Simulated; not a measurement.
# LuBe6: from a guess to a relaxed structure

Aim: relax a trial structure of LuBe6 and see where it ends.

Computed with an electronic-structure code (DFT PBE, scalar-relativistic, plane waves, PAW, unless a step's input says otherwise).

## 1. The system as given

Symmetry: Pm-3m, No. 221, cubic system. The conventional cell has a = 4.077 Å, b = 4.077 Å, c = 4.077 Å, α = 90.00°, β = 90.00°, γ = 90.00°. Lu (site symmetry m-3m) has 24 Be at 3.00 Å as nearest neighbours. Around Be (site symmetry 4mm) lie 5 Be at 1.69 Å.

Coordinates:

```cif
data_structure
_symmetry_space_group_name_H-M 'P 1'
_symmetry_Int_Tables_number 1
_cell_length_a 4.0773
_cell_length_b 4.0773
_cell_length_c 4.0773
_cell_angle_alpha 90.000
_cell_angle_beta 90.000
_cell_angle_gamma 90.000
_cell_volume 67.78
loop_
_atom_site_label
_atom_site_type_symbol
_atom_site_fract_x
_atom_site_fract_y
_atom_site_fract_z
_atom_site_occupancy
Lu1 Lu 0.50000 0.50000 0.50000 1
Be1 Be 0.00000 0.00000 0.29300 1
Be2 Be 0.00000 0.00000 0.70700 1
Be3 Be 0.29300 0.00000 0.00000 1
Be4 Be 0.70700 0.00000 0.00000 1
Be5 Be 0.00000 0.29300 0.00000 1
Be6 Be 0.00000 0.70700 0.00000 1
```

Recipe of the guess: species swapped into a database cell of CaB6 (Pm-3m, No. 221), with Lu on the Ca sites and Be on the B sites. The dimensions are guesses.

## 2. A first look at the guess

The input, input.yaml:

```yaml
crystal:
  lattice:
    - [4.07732158, 0.0, 0.0]
    - [0.0, 4.07732158, 0.0]
    - [0.0, 0.0, 4.07732158]
  atoms:
    - { symbol: Lu, position: [0.5, 0.5, 0.5] }
    - { symbol: Be, position: [0.0, 0.0, 0.29300001] }
    - { symbol: Be, position: [0.0, 0.0, 0.70699999] }
    - { symbol: Be, position: [0.29300001, 0.0, 0.0] }
    - { symbol: Be, position: [0.70699999, 0.0, 0.0] }
    - { symbol: Be, position: [0.0, 0.29300001, 0.0] }
    - { symbol: Be, position: [0.0, 0.70699999, 0.0] }
basis:
  ecutwfc: 420
kpoints:
  mp_grid: { grid: [4, 4, 4] }
hamiltonian:
  xc: pbe
scf:
  occupations: { method: gaussian, width: 0.1 }
  lower_state_search: "off"
output:
  forces: true
  stress: true
  eigenvalues: true
```

Started as:

```sh
$ dft run input.yaml --threads 1 --pin off --max-ram 2048MiB --backend cpu --events-out ev --progress --plain --runs-dir out
```

Standard output, cut to the lines that bear on the results:

```text
[...]
SCF converged after 7 iterations
Free energy (F): -15277.956801 eV
[...]
E sigma→0 (E₀):  -15277.946957 eV
Entropy (-TS):   -0.019690 eV (-2.813 meV/atom)
Fermi energy:    10.852201 eV
[...]
--- Forces (eV/Å), atoms counted from 1 ---
  atom   1  Lu    -0.00000000    -0.00000000    -0.00000000
  atom   2  Be     0.00000000     0.00000000     5.41025927
  atom   3  Be     0.00000000     0.00000000    -5.41025927
  atom   4  Be     5.41025927    -0.00000000    -0.00000000
  atom   5  Be    -5.41025927     0.00000000    -0.00000000
  atom   6  Be     0.00000000     5.41025927     0.00000000
  atom   7  Be    -0.00000000    -5.41025927     0.00000000
[...]
--- Stress (GPa, compression-positive) ---
       53.616670       0.000000       0.000000
        0.000000      53.616670       0.000000
        0.000000       0.000000      53.616670
  P = ⅓ Tr σ = 53.6167 GPa (536.167 kbar)
--- Band table (eV; the first three rows and the last of 10) ---
  k-point 0: bands = ["-44.9319", "-15.5758", "-15.5758", "-15.5758", "0.5845", "4.9723", "6.1812", "6.1812", "6.1812", "6.2401", "6.2401", "6.2401", "6.2578", "7.3020", "7.3020", "7.3020", "8.4629", "8.4629", "11.9049", "11.9049", "11.9049", "15.3467", "15.3467", "15.5238", "15.5238", "15.5238"]
[...]
```

Wall time 1.8 s (1 thread of Arm Neoverse V1, shared host); peak memory 0.31 GiB.

Read-out: pressure 53.6 GPa, largest force 5.41 eV/Å, gap on this mesh none (metal). A guess like this is first relaxed loosely on the coarse mesh.

[end of part 1 of 3]
